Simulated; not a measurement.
# A Ti vacancy in perovskite SrTiO3, 39 atoms, charge −4, part 2 of 3

unnamed code, PAW. Earlier steps stand in the parts before.

## Step 3: HSE06 single point

Contents of in.yaml:

```yaml
crystal:
  lattice:
    - [7.782821, 0.000000, 0.000000]
    - [0.000000, 7.782821, 0.000000]
    - [0.000000, 0.000000, 7.782821]
  atoms:
    - { symbol: Sr, position: [0.020363, 0.019539, 0.021645] }
    - { symbol: Sr, position: [0.023371, 0.020677, 0.484076] }
    - { symbol: Sr, position: [0.018785, 0.483032, 0.021395] }
    - { symbol: Sr, position: [0.025402, 0.486941, 0.481367] }
    - { symbol: Sr, position: [0.483908, 0.020786, 0.020588] }
    - { symbol: Sr, position: [0.482292, 0.025682, 0.485983] }
    - { symbol: Sr, position: [0.483994, 0.479461, 0.024735] }
    - { symbol: Sr, position: [0.493774, 0.491961, 0.492266] }
    - { symbol: Ti, position: [0.252797, 0.258101, 0.749657] }
    - { symbol: Ti, position: [0.259222, 0.748880, 0.254055] }
    - { symbol: Ti, position: [0.260574, 0.752199, 0.755832] }
    - { symbol: Ti, position: [0.749967, 0.253416, 0.258609] }
    - { symbol: Ti, position: [0.755120, 0.259802, 0.752783] }
    - { symbol: Ti, position: [0.752801, 0.755446, 0.260690] }
    - { symbol: Ti, position: [0.759501, 0.758778, 0.759225] }
    - { symbol: O, position: [0.256393, 0.238439, 0.984582] }
    - { symbol: O, position: [0.239737, 0.253951, 0.513047] }
    - { symbol: O, position: [0.213776, 0.759288, 0.993856] }
    - { symbol: O, position: [0.280941, 0.736119, 0.500891] }
    - { symbol: O, position: [0.741151, 0.281269, 0.993955] }
    - { symbol: O, position: [0.755931, 0.210439, 0.501859] }
    - { symbol: O, position: [0.783653, 0.712151, 0.993187] }
    - { symbol: O, position: [0.704994, 0.777380, 0.494562] }
    - { symbol: O, position: [0.984896, 0.251813, 0.239893] }
    - { symbol: O, position: [0.994391, 0.213845, 0.759331] }
    - { symbol: O, position: [0.993811, 0.745870, 0.282308] }
    - { symbol: O, position: [0.993242, 0.781032, 0.709892] }
    - { symbol: O, position: [0.513123, 0.242962, 0.253698] }
    - { symbol: O, position: [0.501256, 0.279723, 0.738221] }
    - { symbol: O, position: [0.501719, 0.750741, 0.209893] }
    - { symbol: O, position: [0.494679, 0.705880, 0.778725] }
    - { symbol: O, position: [0.244117, 0.984274, 0.255998] }
    - { symbol: O, position: [0.280983, 0.993202, 0.739447] }
    - { symbol: O, position: [0.248307, 0.512882, 0.237417] }
    - { symbol: O, position: [0.210833, 0.501117, 0.756815] }
    - { symbol: O, position: [0.754278, 0.994203, 0.214088] }
    - { symbol: O, position: [0.711719, 0.992997, 0.782213] }
    - { symbol: O, position: [0.743037, 0.501030, 0.280733] }
    - { symbol: O, position: [0.777948, 0.494242, 0.706335] }
  symmetry: { detect: false }
kpoints:
  mp_grid: { grid: [1, 1, 1], shift: [0.25, 0.25, 0.25] }
hamiltonian:
  xc: hse06
total_charge: -4
scf:
  occupations: { method: fermi_dirac, width: 0.01 }
output:
  forces: true
  eigenvalues: true
  populations: true
  charged_corrections: { epsilon: 300 }
  eigenstates: { kpoints: [[0.25, 0.25, 0.25]], e_range: [-6.0, 6.0], localisation: true }
  write_density: true
  write_potential: true
  elf: true
  volumetric_format: npy
```

Command:

```
dft run in.yaml --threads 4 --pin off --max-ram 58900MiB --runs-dir r --events-out ev --progress --plain --backend cuda --devices 0, --max-vram 37GiB
```

Standard output:

```text
Pseudopotentials: kind: paw
Functional definition: HSE06
  parameter a = 0.25
  parameter omega = 0.11/bohr
  exchange = pbe_x - a*pbe_x_sr(omega) + a*exact_x_sr(omega)
  correlation = pbe_c
Crystal: 39 atoms, lattice volume = 471.423 Å³
Basis set: ecut = 420 eV, 9171 PW (Γ), exchange–correlation on 108×108×108 points (8 copies of the dense FFT grid, shifted against one another)
Bands: 195, of which v1, the nominal top of the filled ones, is band 156 counted from 1 (155 counted from 0)
Symmetry: 1 space group operations
k-points: 1
Non-local potential: Sr, projectors of the file, l = 0: 3, l = 1: 2, l = 2: 2
Non-local potential: Ti, projectors of the file, l = 0: 3, l = 1: 2, l = 2: 3, l = 3: 1
Non-local potential: O, projectors of the file, l = 0: 2, l = 1: 2, l = 2: 1
PAW form: soft (Blöchl's): semilocal exchange-correlation on the pseudo side does not see the compensation charge
PAW frozen core: Sr, regenerated for the run's functional, and the local potential with it (the file was generated under x = pbe(κ = 0.804, μ = 0.2195149727645171), c = pbe(β = 0.06672455060314922))
PAW frozen core: Ti, regenerated for the run's functional, and the local potential with it (the file was generated under x = pbe(κ = 0.804, μ = 0.2195149727645171), c = pbe(β = 0.06672455060314922))
PAW frozen core: O, regenerated for the run's functional, and the local potential with it (the file was generated under x = pbe(κ = 0.804, μ = 0.2195149727645171), c = pbe(β = 0.06672455060314922))
PAW one-centre angular grid: Sr, 110 points (default); XC on 64 Gauss nodes
PAW one-centre angular grid: Ti, 590 points (default); XC on 64 Gauss nodes
PAW one-centre angular grid: O, 110 points (default); XC on 96 Gauss nodes
Initial density: superposition of atomic densities (neutral atoms scaled as one to the charged cell's electrons: chi_scale 0, normalization atom), corrected by the library's trained network
Initial wavefunctions: pseudopotential atomic-orbital guess
Functional: x = pbe(κ = 0.804, μ = 0.2195149727645171), c = pbe(β = 0.06672455060314922), warm-up for x = pbe(κ = 0.804, μ = 0.2195149727645171) + 0.25 (exact − pbe) at short range (hse, ω = 0.20786987370883472 Å⁻¹), c = pbe(β = 0.06672455060314922); HSE06 as pw.x's `hse` composes it (authors' and Libxc's form: `xc: wpbeh`)
SCF iter   1: F=—  HF=-59485.143362 eV  |F-HF|=—  |Δ(HF+E_count)|=         —  Δρ=2.92e-2  dr2=5.93e0  ethr=1.77e-3  ⟨swp⟩=17.0  Hψ=966  notcnv=0
preconditioner: auto → none  [insulator: Δε(μ)=3.642 eV  Ē_g=12.922 eV  σ=0.010 eV  W_gap=1.00  n_scr=122 (ndim 8)  ℏωp=26.5 eV  f_vac=0.003  D(μ)=0.00/eV (n_scr^D=0)]
iter 2 solved again at ethr=1.73e-4 eV; its pass at ethr=1.77e-3 eV (dr2=5.40e-1 eV) is discarded
SCF iter   2: F=—  HF=-59483.708484 eV  |F-HF|=—  |Δ(HF+E_count)|=    1.43e0  Δρ=1.03e-2  dr2=5.37e-1  ethr=1.73e-4  ⟨swp⟩=7.0  Hψ=922  notcnv=0  defer=4
SCF iter   3: F=—  HF=-59483.598794 eV  |F-HF|=—  |Δ(HF+E_count)|=   1.10e-1  Δρ=2.35e-3  dr2=2.77e-2  ethr=1.72e-4  ⟨swp⟩=8.0  Hψ=472  notcnv=0  defer=4
SCF iter   4: F=—  HF=-59483.597693 eV  |F-HF|=—  |Δ(HF+E_count)|=   1.10e-3  Δρ=5.71e-4  dr2=8.47e-4  ethr=8.88e-6  ⟨swp⟩=5.0  Hψ=558  notcnv=0  defer=39
SCF iter   5: F=-59483.597924 eV  HF=-59483.597937 eV  |F-HF|=1.33e-5  |Δ(HF+E_count)|=   2.45e-4  Δρ=1.09e-4  dr2=3.25e-5  ethr=2.71e-7  ⟨swp⟩=9.0  Hψ=578  notcnv=0  defer=4
SCF 1 stopped early in 5 iterations: F = -59483.597924 eV  dr2 = 3.25e-5
Initial density: handed on by an earlier stage of this run
Initial wavefunctions: those handed on with the density
Functional: x = pbe(κ = 0.804, μ = 0.2195149727645171) + 0.25 (exact − pbe) at short range (hse, ω = 0.20786987370883472 Å⁻¹), c = pbe(β = 0.06672455060314922); HSE06 as pw.x's `hse` composes it (authors' and Libxc's form: `xc: wpbeh`)
Exchange kernel: α = 0.2500, screened, ω = 0.2079 Å⁻¹, Wigner–Seitz truncation, v(0) = 760.8953 eV·Å³, q-mesh 1×1×1, nearest image of the exchange supercell L = 7.78 Å, pair-density grid 40×40×40, without the augmentation charges, whose exchange is taken in its separable form (sized by the pseudopotential files, 54×54×54 at the most)
Frozen-core exchange: fock
SCF iter   1: F=—  HF=-59498.619528 eV  |F-HF|=—  |Δ(HF+E_count)|=         —  Δρ=2.59e-2  dr2=4.92e0  ethr=1.04e-7  ⟨swp⟩=14.0  Hψ=1255  notcnv=0
preconditioner: auto → none  [insulator: Δε(μ)=4.946 eV  Ē_g=15.296 eV  σ=0.010 eV  W_gap=1.00  n_scr=122 (ndim 8)  ℏωp=26.5 eV  f_vac=0.003  D(μ)=0.00/eV (n_scr^D=0)]
SCF iter   2: F=—  HF=-59497.637999 eV  |F-HF|=—  |Δ(HF+E_count)|=   9.82e-1  Δρ=1.67e-2  dr2=1.49e0  ethr=1.04e-7  ⟨swp⟩=11.0  Hψ=1205  notcnv=0
SCF iter   3: F=—  HF=-59497.387886 eV  |F-HF|=—  |Δ(HF+E_count)|=   2.50e-1  Δρ=3.72e-3  dr2=6.17e-2  ethr=1.04e-7  ⟨swp⟩=6.0  Hψ=1001  notcnv=0
SCF iter   4: F=—  HF=-59497.586893 eV  |F-HF|=—  |Δ(HF+E_count)|=   1.99e-1  Δρ=3.26e-3  dr2=6.58e-2  ethr=1.04e-7  ⟨swp⟩=6.0  Hψ=892  notcnv=0
SCF iter   5: F=—  HF=-59497.572538 eV  |F-HF|=—  |Δ(HF+E_count)|=   1.44e-2  Δρ=7.31e-4  dr2=2.71e-3  ethr=1.04e-7  ⟨swp⟩=6.0  Hψ=863  notcnv=0
SCF iter   6: F=—  HF=-59497.575520 eV  |F-HF|=—  |Δ(HF+E_count)|=   2.98e-3  Δρ=5.25e-4  dr2=1.29e-3  ethr=1.04e-7  ⟨swp⟩=5.0  Hψ=708  notcnv=0
SCF iter   7: F=—  HF=-59497.575266 eV  |F-HF|=—  |Δ(HF+E_count)|=   2.54e-4  Δρ=1.84e-4  dr2=2.31e-4  ethr=1.04e-7  ⟨swp⟩=5.0  Hψ=503  notcnv=0
SCF iter   8: F=-59497.575213 eV  HF=-59497.575229 eV  |F-HF|=1.63e-5  |Δ(HF+E_count)|=   3.71e-5  Δρ=5.98e-5  dr2=6.00e-5  ethr=5.93e-8  ⟨swp⟩=3.0  Hψ=357  notcnv=0
SCF 2 stopped early in 8 iterations: F = -59497.575213 eV  dr2 = 6.00e-5
  Residual-converged pass: ⟨swp⟩=5.0  Hψ=639  notcnv=0  max |occ|·‖R‖ = 6.0e-6 eV (tolerance 6.7e-6 eV)  dr2=5.99e-5  dr2_onsite=1.47e-6  max |Δocc| = 0.0e0
hybrid outer 1: dexx = +2.147e-1 eV, tail = 3.90e-4 eV
SCF iter   1: F=—  HF=-59497.570878 eV  |F-HF|=—  |Δ(HF+E_count)|=         —  Δρ=1.48e-4  dr2=1.31e-4  ethr=6.25e-7  ⟨swp⟩=7.0  Hψ=484  notcnv=0
preconditioner: auto → none  [insulator: Δε(μ)=4.120 eV  Ē_g=14.728 eV  σ=0.010 eV  W_gap=1.00  n_scr=122 (ndim 8)  ℏωp=26.5 eV  f_vac=0.003  D(μ)=0.00/eV (n_scr^D=0)]
SCF iter   2: F=—  HF=-59497.570854 eV  |F-HF|=—  |Δ(HF+E_count)|=   2.45e-5  Δρ=5.36e-5  dr2=1.24e-5  ethr=3.93e-8  ⟨swp⟩=4.0  Hψ=395  notcnv=0
SCF iter   3: F=—  HF=-59497.570860 eV  |F-HF|=—  |Δ(HF+E_count)|=   5.74e-6  Δρ=2.96e-5  dr2=4.83e-6  ethr=3.53e-9  ⟨swp⟩=6.0  Hψ=477  notcnv=0
SCF iter   4: F=—  HF=-59497.570859 eV  |F-HF|=—  |Δ(HF+E_count)|=   6.39e-7  Δρ=1.29e-5  dr2=1.32e-6  ethr=1.36e-9  ⟨swp⟩=3.0  Hψ=392  notcnv=0
SCF iter   5: F=—  HF=-59497.570860 eV  |F-HF|=—  |Δ(HF+E_count)|=   5.63e-7  Δρ=1.02e-5  dr2=5.79e-7  ethr=3.75e-10  ⟨swp⟩=6.0  Hψ=514  notcnv=0  defer=1
SCF iter   6: F=—  HF=-59497.570859 eV  |F-HF|=—  |Δ(HF+E_count)|=   1.08e-7  Δρ=2.71e-6  dr2=3.15e-8  ethr=1.67e-10  ⟨swp⟩=3.0  Hψ=369  notcnv=0
SCF iter   7: F=—  HF=-59497.570859 eV  |F-HF|=—  |Δ(HF+E_count)|=   8.08e-8  Δρ=3.21e-6  dr2=5.56e-8  ethr=6.86e-12 (applied; sched 6.08e-12)  ⟨swp⟩=7.0  Hψ=591  notcnv=0
SCF iter   8: F=-59497.570859 eV  HF=-59497.570859 eV  |F-HF|=2.71e-9  |Δ(HF+E_count)|=   1.11e-8  Δρ=9.60e-7  dr2=3.43e-9  ethr=6.08e-12  ⟨swp⟩=4.0  Hψ=455  notcnv=0
SCF 3 converged in 8 iterations: F = -59497.570859 eV  dr2 = 3.43e-9
  Residual-converged pass: ⟨swp⟩=3.0  Hψ=403  notcnv=0  max |occ|·‖R‖ = 1.3e-6 eV (tolerance 2.0e-6 eV)  dr2=3.47e-9  dr2_onsite=3.61e-10  max |Δocc| = 0.0e0
[... from here the SCF cycle lines were not kept, up to the last twenty ...]
hybrid outer 2: dexx = +1.018e-5 eV, tail = 6.09e-8 eV, Δε = 6.52e-3 eV (about 1.03e-4 eV left of the loop's levels), ΔF = 2.19e-2 eV/Å (tail 1.91e-3)
SCF iter   1: F=—  HF=-59497.570860 eV  |F-HF|=—  |Δ(HF+E_count)|=         —  Δρ=2.00e-6  dr2=1.84e-8  ethr=9.76e-11  ⟨swp⟩=11.0  Hψ=551  notcnv=0
preconditioner: auto → none  [insulator: Δε(μ)=4.118 eV  Ē_g=14.726 eV  σ=0.010 eV  W_gap=1.00  n_scr=122 (ndim 8)  ℏωp=26.5 eV  f_vac=0.003  D(μ)=0.00/eV (n_scr^D=0)]
SCF iter   2: F=-59497.570860 eV  HF=-59497.570860 eV  |F-HF|=3.00e-9  |Δ(HF+E_count)|=   4.44e-9  Δρ=9.26e-7  dr2=3.82e-9  ethr=5.75e-12  ⟨swp⟩=3.0  Hψ=405  notcnv=0
SCF 4 converged in 2 iterations: F = -59497.570860 eV  dr2 = 3.82e-9
  Residual-converged pass: ⟨swp⟩=3.0  Hψ=422  notcnv=0  max |occ|·‖R‖ = 7.7e-7 eV (tolerance 1.3e-6 eV)  dr2=3.92e-9  dr2_onsite=3.88e-10  max |Δocc| = 0.0e0
hybrid outer 3: dexx = +3.934e-9 eV, tail = 8.42e-9 eV, Δε = 9.54e-5 eV (about 4.01e-5 eV left of the loop's levels), ΔF = 1.62e-4 eV/Å (tail 3.77e-4)
NSCF: frozen V_eff on 1 k-points
hybrid SCF converged: 3 outer / 18 inner (+5 warm-up), last move |dexx| = 3.93e-9 eV, tail = 8.42e-9 eV
Stability not checked: this state was not tested for a lower state beside it, because the functional holds exact exchange (a hybrid, or Hartree-Fock), whose exchange loop this test does not read (fock_operator; see scf.lower_state_search)
Free energy (F): -59497.570860 eV
Harris-Foulkes:  -59497.570860 eV  (|F-HF|=3.00e-9)
Internal energy: -59497.570860 eV  (E = F + TS)
E sigma→0 (E₀):  -59497.570860 eV
Fermi energy:    10.727071 eV
--- Per-component energies (eV) ---
  E_band       = -2192.918818
  E_kinetic    = 8217.911903
  E_local      = -18677.263621  (includes V_loc(G=0)·N_el)
  E_nonlocal   = 2749.545285
  E_hartree    = 6503.130173
  E_xc         = -3140.870586
  E_vxc        = -3594.944688  (∫ρ·V_xc dr)
  E_exx        = -943.933600  (= α·E_x^exact, valence–valence)
  E_paw        = -32518.191945  (= ΣΔE_a)
  E_vpaw       = -2006.619885  (= ΣTr[D̂ρ^β])
  E_aug_tail   = 0.059008  (compensation charges beyond the density's cutoff)
  E_ewald      = -21683.137952
  E_core_change = -4.819525  (= ΣΔE_core)
  E_smearing   = -0.000000  (= −TS)
  E_closure    = -0.000001  (closes the sum)
  E_deformation_potential = -79.973226  (in the stress; not in F)
  Σ components = -59497.570860   (vs F -59497.570860, Δ=7.28e-12)
--- Forces (eV/Å), atoms counted from 1 ---
  atom   1  Sr     0.00700921     0.00572136     0.01029361
  atom   2  Sr     0.02585849     0.00646542    -0.03365194
  atom   3  Sr     0.01028975    -0.02808406     0.02893306
  atom   4  Sr     0.00112211    -0.02045970    -0.01820136
  atom   5  Sr    -0.03934401     0.03281272     0.01348527
  atom   6  Sr    -0.02829537     0.00008674    -0.01687945
  atom   7  Sr    -0.01017840    -0.00894673     0.00264188
  atom   8  Sr    -0.04515308    -0.04636349    -0.04719217
  atom   9  Ti    -0.03602241    -0.08377048     0.01220366
  atom  10  Ti    -0.09269317     0.02024071    -0.06413474
  atom  11  Ti     0.04406857     0.01824707     0.01623002
  atom  12  Ti     0.01607843    -0.05493594    -0.08156397
  atom  13  Ti     0.01625593     0.04571201     0.02413731
  atom  14  Ti     0.02548442     0.01262032     0.04206267
  atom  15  Ti     0.06039414     0.05925059     0.05678983
  atom  16  O     -0.00841758     0.08477922    -0.47034900
  atom  17  O      0.05686892     0.02843921     0.48823993
  atom  18  O      0.12699298    -0.01273646    -0.16244905
  atom  19  O     -0.01945796     0.03567306     0.04630236
  atom  20  O      0.04245075    -0.02443041    -0.18893998
  atom  21  O     -0.00025176     0.09725261     0.01718118
  atom  22  O     -0.03676690     0.11226553    -0.15918364
  atom  23  O      0.12251595    -0.01020236    -0.16217751
  atom  24  O     -0.46576329     0.01369966     0.08602258
  atom  25  O     -0.14935302     0.11990275    -0.02754909
  atom  26  O     -0.19651155     0.02884088    -0.02936169
  atom  27  O     -0.15862771    -0.02542413     0.12778646
  atom  28  O      0.49034355     0.04985407     0.03070367
  atom  29  O      0.05609477    -0.02194608     0.03225783
  atom  30  O      0.02555840     0.00534762     0.10975682
  atom  31  O     -0.16240226     0.13082650    -0.00753976
  atom  32  O      0.07092578    -0.46787358     0.00502845
  atom  33  O     -0.02128302    -0.18720111     0.05396873
  atom  34  O      0.05664863     0.48299196     0.08082220
  atom  35  O      0.09588903     0.02232102    -0.00581586
  atom  36  O     -0.00816421    -0.15953291     0.12111540
  atom  37  O      0.11493035    -0.15327863    -0.03850499
  atom  38  O      0.02361777     0.05645672    -0.01719051
  atom  39  O     -0.01069376    -0.16462506     0.12473592
  max |Σ_I F_I| component: 1.85e-5 eV/Å
--- Charged-cell corrections in eV (Makov–Payne, q = -4.000 e, ε = 300.000) ---
  F (periodic)     = -59497.570860  (uncorrected; the corrections below are reported, never added to it)
  E_corr1          = +0.139987  (monopole, q²α_M/2εL)
  F Makov-Payne    = -59497.430873  (F + E_corr1; no measured alignment; for a localised charge, not one spread in a band: unchecked)
--- Band table (eV) ---
  k-point 0: bands = ["-52.2753", "-52.2634", "-52.2591", "-52.2323", "-51.6193", "-51.6163", "-51.6053", "-26.9722", "-26.9651", "-26.9606", "-26.9575", "-26.9548", "-26.9507", "-26.9482", "-26.9399", "-26.9365", "-26.8859", "-26.8828", "-26.8763", "-26.4237", "-26.3864", "-26.3808", "-26.3769", "-26.3664", "-26.3602", "-26.3545", "-26.3526", "-26.3475", "-26.2885", "-26.1141", "-26.1036", "-26.0911", "-26.0726", "-26.0611", "-26.0501", "-26.0417", "-10.7840", "-10.7693", "-10.6916", "-10.3087", "-10.3027", "-10.2976", "-9.9254", "-9.8376", "-9.8261", "-9.8227", "-9.7557", "-9.7297", "-9.7258", "-9.6782", "-9.5963", "-9.5848", "-9.4736", "-9.4485", "-9.4032", "-9.1676", "-9.1638", "-9.0319", "-8.7795", "-8.7657", "-7.1745", "-7.1617", "-7.0723", "-6.9857", "-6.9427", "-6.9324", "-6.9117", "-6.8664", "-6.8623", "-6.7954", "-6.7801", "-6.7594", "-6.7468", "-6.7193", "-6.6950", "-6.6180", "-6.5910", "-6.5851", "-6.3449", "-6.3322", "-6.3116", "-6.2541", "-6.2437", "-5.9885", "3.6848", "3.6919", "3.6981", "3.7537", "3.8460", "3.8847", "3.9711", "3.9791", "3.9835", "4.0813", "4.2410", "4.2574", "4.2652", "4.5078", "4.5356", "4.7564", "4.7865", "4.7938", "4.8714", "4.8941", "4.9436", "4.9850", "5.0935", "5.1137", "5.1157", "5.1929", "5.2358", "5.2813", "5.3666", "5.4643", "5.4726", "5.5232", "5.6834", "5.6899", "5.8938", "5.8961", "5.9041", "6.0338", "6.0828", "6.4175", "6.4372", "6.5739", "6.5924", "6.6561", "6.8080", "6.8357", "6.8568", "6.8882", "6.9652", "7.0014", "7.0557", "7.0637", "7.2023", "7.2059", "7.2643", "7.3255", "7.3778", "7.4104", "7.4189", "7.4827", "7.5726", "7.6050", "7.6354", "7.8075", "7.8824", "7.8917", "7.9908", "8.0766", "8.1489", "8.1620", "8.6208", "8.6697", "12.7873", "12.7992", "12.8199", "13.2301", "13.2552", "13.2731", "13.4411", "13.4771", "13.6155", "13.7753", "13.7955", "13.8430", "14.1277", "14.1306", "14.1361", "14.3291", "14.3450", "14.4028", "14.4401", "14.4505", "14.4649", "15.1505", "15.2207", "15.2566", "15.5764", "15.8057", "15.9516", "16.2500", "16.2847", "16.5863", "16.6491", "16.9918", "17.2416", "17.2475", "17.2583", "17.3748", "17.4269", "17.4429", "17.6360"]
--- Löwdin populations: 39 sites ---
  site symbol       q [e]
     0     Sr      8.2787
     1     Sr      8.2819
     2     Sr      8.2816
     3     Sr      8.2819
     4     Sr      8.2819
     5     Sr      8.2819
     6     Sr      8.2816
     7     Sr      8.2797
     8     Ti     10.7509
     9     Ti     10.7522
    10     Ti     10.6895
    11     Ti     10.7518
    12     Ti     10.6884
    13     Ti     10.6898
    14     Ti     10.6590
    15      O      7.0572
    16      O      7.0663
    17      O      6.9841
    18      O      6.9970
    19      O      6.9873
    20      O      6.9905
    21      O      6.9491
    22      O      6.9461
    23      O      7.0557
    24      O      6.9852
    25      O      6.9863
    26      O      6.9499
    27      O      7.0670
    28      O      6.9989
    29      O      6.9894
    30      O      6.9450
    31      O      7.0580
    32      O      6.9874
    33      O      7.0650
    34      O      6.9894
    35      O      6.9853
    36      O      6.9498
    37      O      6.9963
    38      O      6.9471
  spilling = 0.009090 (of n_electrons = 312.000000)
```

Wall time 11 s (1 × NVIDIA H100 80GB HBM3 with 4 threads of AMD EPYC 7R13, shared host); peak host memory 1.7 GiB.

Top filled level 8.670 eV, lowest empty level 12.787 eV: 4.12 eV apart at the single k point (¼, ¼, ¼). This point lies off Γ, so the spacing can exceed the gap by much.

Frontier states and how far they spread:

```tsv
level (eV)	spin	filling	atoms sharing it	main element	its share	largest atom
-0.05	both	2.00	8.8	O	0.93	O34 (0.16)
0.00	both	2.00	8.6	O	0.94	O17 (0.16)
4.12	both	0.00	8.8	Ti	0.76	Ti13 (0.21)
4.13	both	0.00	9.9	Ti	0.76	Ti13 (0.16)
4.15	both	0.00	8.3	Ti	0.76	Ti11 (0.19)
4.56	both	0.00	7.4	Ti	0.72	Ti13 (0.30)
4.59	both	0.00	8.9	Ti	0.72	Ti14 (0.24)
4.60	both	0.00	7.8	Ti	0.72	Ti11 (0.29)
```

The largest force by HSE06 is 0.49 eV/Å, on O28: the geometry is not this level's minimum.

Density in a lattice plane of the grid's cell (edges 7.78 and 7.78 Å, at 0.243 of the third edge), which holds Ti and O.

Values in e/Å³, 12 rows by 12 columns:
```
0.14 0.12 0.65 3.00 0.90 0.13 0.08 0.11 0.61 1.64 0.43 0.12
1.85 0.50 0.49 2.82 0.59 0.35 0.83 0.36 0.47 2.96 0.66 0.68
6.27 1.24 2.47 9.72 3.00 1.33 5.69 1.40 2.20 9.63 3.27 1.82
0.98 0.35 0.51 2.87 0.58 0.56 1.83 0.58 0.40 2.45 0.55 0.45
0.09 0.14 0.93 2.70 0.57 0.13 0.14 0.12 0.42 1.53 0.55 0.11
0.04 0.16 2.18 7.05 1.05 0.09 0.05 0.09 1.07 6.11 1.59 0.12
0.09 0.09 0.40 0.92 0.25 0.08 0.13 0.13 0.41 1.42 0.52 0.12
1.05 0.24 0.05 0.05 0.05 0.34 1.78 0.82 0.73 3.80 0.72 0.60
7.04 0.86 0.05 0.02 0.05 0.96 7.33 2.83 2.88 9.77 2.88 2.90
2.16 0.38 0.05 0.05 0.05 0.30 1.37 0.67 0.43 1.97 0.44 0.96
0.15 0.09 0.26 0.87 0.34 0.09 0.11 0.12 0.45 1.09 0.32 0.13
0.04 0.10 1.21 7.20 1.91 0.14 0.05 0.13 1.60 5.58 0.89 0.08
```
Columns run along the first of these edges and rows up along the second, over one cell in 12 and 12 even steps from the bottom left corner. Atoms in the plane (fractional): Ti at (0.25, 0.75), Ti at (0.75, 0.26), Ti at (0.76, 0.75), O at (0.26, 0.98), O at (0.24, 0.51), O at (0.98, 0.24), O at (0.51, 0.25).

ELF in the same plane.

Ten even steps from '0' (0.01) to '9' (0.85):
```
001598689720001699898300
521168887301110257763114
984002321036873002320169
898147674179997137575289
588165046188688255046288
997147674189898237674189
862012320158996101320048
210378875113531146764101
002798798400000489999610
003896489610001698589720
001699998300000389999510
210158873002441125553112
873001210058997213531158
998300000499889347474289
499600001699459354045495
899400000489999337773498
995001210048986201310379
530037885001321136652024
000389999510001589997200
001698479820002798699500
```
Columns run along the first of these edges and rows up along the second, over one cell in 24 and 20 even steps from the bottom left corner. Atoms in the plane (fractional): Ti at (0.25, 0.75), Ti at (0.75, 0.26), Ti at (0.76, 0.75), O at (0.26, 0.98), O at (0.24, 0.51), O at (0.98, 0.24), O at (0.51, 0.25).

Both are smooth fields of the valence electrons: close to the nuclei they are not physical.

Outside the cores ELF peaks at 0.86 beside O, off the lines to its neighbours, 0.6 Å from O; 0.85 in the shell around O, 0.6 Å from O; 0.82 on the O–Ti line, 0.6 Å from O.

(Part 2 of 3 ends here.)
